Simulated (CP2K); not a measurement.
**C3H9NSi (SMILES C=CC(N)[SiH3]): MNDOD**

What is the vertical singlet–triplet gap of C3H9NSi at MNDOD? 

The results are computed with CP2K 2026.2.

2 further runs of the same task are left out: 1 that didn't finish, 1 set aside as unsound or not needed.

## (1) The system as given

C3H9NSi: 14 atoms, total charge 0, spin state singlet. As SMILES, `C=CC(N)[SiH3]`. Geometry: a rough force-field guess. This is one conformer, not always the lowest.

Bond lengths: C1–C2 1.311 Å, C2–C3 1.482 Å, C3–N4 1.514 Å, C3–Si5 1.915 Å, C1–H6 1.089 Å, C1–H7 1.100 Å, C2–H8 1.062 Å, C3–H9 1.161 Å, N4–H10 1.063 Å, N4–H11 1.046 Å, Si5–H12 1.505 Å, Si5–H13 1.542 Å, Si5–H14 1.463 Å. Some angles: C1–C2–C3 123.2°, C2–C3–N4 111.8°, C2–C3–Si5 115.7°, N4–C3–Si5 108.3°, C1–C2–H8 121.5°, C3–C2–H8 115.3°, C2–C1–H6 125.1°, C2–C1–H7 120.1°, C2–C3–H9 110.0°, N4–C3–H9 103.7°.

## (2) The energy at MNDOD

The input, molecule.xyz:

```xyz
14

C     -1.627700     0.201200     1.454600
C     -1.009700    -0.227900     0.380700
C      0.439000    -0.022800     0.142500
N      1.207300    -1.326400     0.193900
Si     0.894900     0.881000    -1.482600
H     -1.183000     0.830100     2.224500
H     -2.715300     0.070400     1.554600
H     -1.521100    -0.773700    -0.373800
H      0.898800     0.600800     1.007000
H      0.948600    -1.767200     1.126200
H      0.713000    -1.957000    -0.479200
H      2.379100     1.105100    -1.590200
H      0.182100     2.247600    -1.515100
H      0.381100     0.109700    -2.614300
```

The input, gas.inp:

```
&GLOBAL
    PROJECT gas
    RUN_TYPE ENERGY
    PRINT_LEVEL MEDIUM
&END
&FORCE_EVAL
    METHOD Quickstep
    &DFT
        &QS
            METHOD MNDOD
            EPS_DEFAULT 1.0E-10
            &SE
                &COULOMB
                    CUTOFF [angstrom] 50
                    RC_RANGE [angstrom] 0
                &END
                &EXCHANGE
                    CUTOFF [angstrom] 50
                    RC_RANGE [angstrom] 0
                &END
            &END
        &END
        &POISSON
            PERIODIC NONE
            POISSON_SOLVER ANALYTIC
        &END
        &SCF
            SCF_GUESS ATOMIC
            EPS_SCF 1.0E-06
            MAX_SCF 30
            &OT
                MINIMIZER DIIS
                PRECONDITIONER FULL_ALL
            &END
            &OUTER_SCF
                EPS_SCF 1.0E-06
                MAX_SCF 8
            &END
        &END
        &PRINT
            &MOMENTS
                PERIODIC F
                REFERENCE COM
                MAX_MOMENT 1
            &END
            &MO_CUBES
                NLUMO 5
                NHOMO -1
                WRITE_CUBE F
            &END
            &HIRSHFELD OFF
            &END
        &END
    &END
    &SUBSYS
        &CELL
            ABC 13.1 12.2 12.8
            PERIODIC NONE
        &END
        &TOPOLOGY
            COORD_FILE_NAME molecule.xyz
            COORD_FILE_FORMAT XYZ
            &CENTER_COORDINATES
            &END
        &END
    &END
&END
```

Run with:

```sh
$ OMP_NUM_THREADS=1 cp2k.psmp gas.inp > gas.out
```

Output, cut to the lines that bear on the results:

```text
CP2K| version string:                                       CP2K version 2026.2
[...]
 GLOBAL| Method name                                                        CP2K
[...]
 GLOBAL| Run type                                                         ENERGY
[...]
                             - Atoms:                                         14
[...]
                             - Spherical basis functions:                     34
[...]
 Number of electrons:                                                         30
[...]
     1 OT DIIS     0.15E+00    0.0     0.30431258       -22.0816122288 -2.21E+01
[...]
     8 OT DIIS     0.15E+00    0.0     0.00000037       -29.5422853001 -3.94E-10
  *** SCF run converged in     8 steps ***
  Core-core repulsion energy [eV]:                           2222.44993402170940
  Core Hamiltonian energy [eV]:                             -1214.47291551568901
  Two-electron integral energy [eV]:                        -3623.72696761133056
  Electronic energy [eV]:                                   -3026.33639932135384
  Total energy [eV]:                                         -803.88646529964501
  Atomic reference energy [eV]:                               805.20239045659036
  Heat of formation [kcal/mol]:                                30.34595742924252
[...]
 SE_DIPOLE| Moment [Debye]          1.64750593       0.60524893      -1.21322895
 SE_DIPOLE| Derivative [a.u.]       0.00000000       0.00000000       0.00000000
 *** WARNING in qs_scf_post_se.F:140 :: Printing of MO cube files not ***
 *** implemented for Semi-Empirical method.                           ***
 ENERGY| Total FORCE_EVAL ( QS ) energy [hartree]            -29.542285300053088
[...]
```

It took 0.91 s on 1 thread of Arm Neoverse N1, shared host; peak memory 0.14 GiB.

## (3) The triplet, same level

molecule.xyz is that of step 2.

The input, run.inp:

```
&GLOBAL
  PROJECT_NAME run
  RUN_TYPE ENERGY
  PRINT_LEVEL MEDIUM
&END GLOBAL

&FORCE_EVAL
  METHOD QUICKSTEP
  &DFT
    CHARGE 0
    MULTIPLICITY 3
    UKS T
    &QS
      METHOD MNDOD
      EPS_DEFAULT 1.0E-10
      &SE
        &COULOMB
          CUTOFF [angstrom] 50
          RC_RANGE [angstrom] 0
        &END COULOMB
        &EXCHANGE
          CUTOFF [angstrom] 50
          RC_RANGE [angstrom] 0
        &END EXCHANGE
      &END SE
    &END QS
    &POISSON
      PERIODIC NONE
      POISSON_SOLVER ANALYTIC
    &END POISSON
    &SCF
      SCF_GUESS ATOMIC
      EPS_SCF 1.0E-06
      MAX_SCF 150
      ADDED_MOS 8
      &DIAGONALIZATION
        ALGORITHM STANDARD
      &END DIAGONALIZATION
      &MIXING
        METHOD DIRECT_P_MIXING
        ALPHA 0.4
      &END MIXING
    &END SCF
    &PRINT
      &MOMENTS
        PERIODIC F
        REFERENCE COM
        MAX_MOMENT 1
      &END MOMENTS
      &MO ON
        ENERGIES T
        OCCUPATION_NUMBERS T
        NDIGITS 6
        &EACH
          QS_SCF 0
        &END EACH
        ADD_LAST NUMERIC
      &END MO
      &HIRSHFELD OFF
      &END HIRSHFELD
    &END PRINT
  &END DFT
  &SUBSYS
    &CELL
      ABC [angstrom] 13.1 12.2 12.8
      PERIODIC NONE
    &END CELL
    &TOPOLOGY
      COORD_FILE_NAME molecule.xyz
      COORD_FILE_FORMAT XYZ
      &CENTER_COORDINATES
      &END CENTER_COORDINATES
    &END TOPOLOGY
  &END SUBSYS
&END FORCE_EVAL
```

Run with:

```sh
$ OMP_NUM_THREADS=1 cp2k.psmp -i run.inp > run.out 2>&1
```

Output, cut to the lines that bear on the results:

```text
CP2K| version string:                                       CP2K version 2026.2
[...]
 GLOBAL| Method name                                                        CP2K
[...]
 GLOBAL| Run type                                                         ENERGY
[...]
                             - Atoms:                                         14
[...]
                             - Spherical basis functions:                     34
[...]
 Number of electrons:                                                         16
[...]
     1 P_Mix/Diag. 0.40E+00    0.0     0.40569099       -20.4916371396 -2.05E+01
[...]
    18 DIIS/Diag.  0.21E-06    0.0     0.00000036       -29.4590397289 -9.40E-12
  *** SCF run converged in    18 steps ***
  Core-core repulsion energy [eV]:                           2222.44993402170940
  Core Hamiltonian energy [eV]:                             -1211.21942670734074
  Two-electron integral energy [eV]:                        -3625.70349084485770
  Electronic energy [eV]:                                   -3024.07117212976937
  Total energy [eV]:                                         -801.62123810806042
  Atomic reference energy [eV]:                               805.20239045659036
  Heat of formation [kcal/mol]:                                82.58334156965422
[...]
 SE_DIPOLE| Moment [Debye]          1.33280988       0.68065487      -0.90385046
 SE_DIPOLE| Derivative [a.u.]       0.00000000       0.00000000       0.00000000
 ENERGY| Total FORCE_EVAL ( QS ) energy [hartree]            -29.459039728878700
[...]
```

Run time: 0.51 s. Hardware: 1 thread of Arm Neoverse N1, shared host; peak memory 0.14 GiB.

## (4) Summary of results

Level: MNDOD.

| quantity | value |
| --- | --- |
| singlet: total energy | -29.54229 Eh |
| singlet: dipole moment | 2.13 D |
| singlet: heat of formation | 30.3 kcal/mol |
| triplet: total energy | -29.45904 Eh |
| triplet: dipole moment | 1.75 D |
| triplet: HOMO energy (highest over α and β) | -8.37 eV |
| triplet: LUMO energy (lowest over α and β) | -1.55 eV |
| triplet: heat of formation | 82.6 kcal/mol |
| vertical energy of the triplet above the singlet | 2.265 eV |

At this shape the triplet lies 2.27 eV (219 kJ/mol) above the singlet.
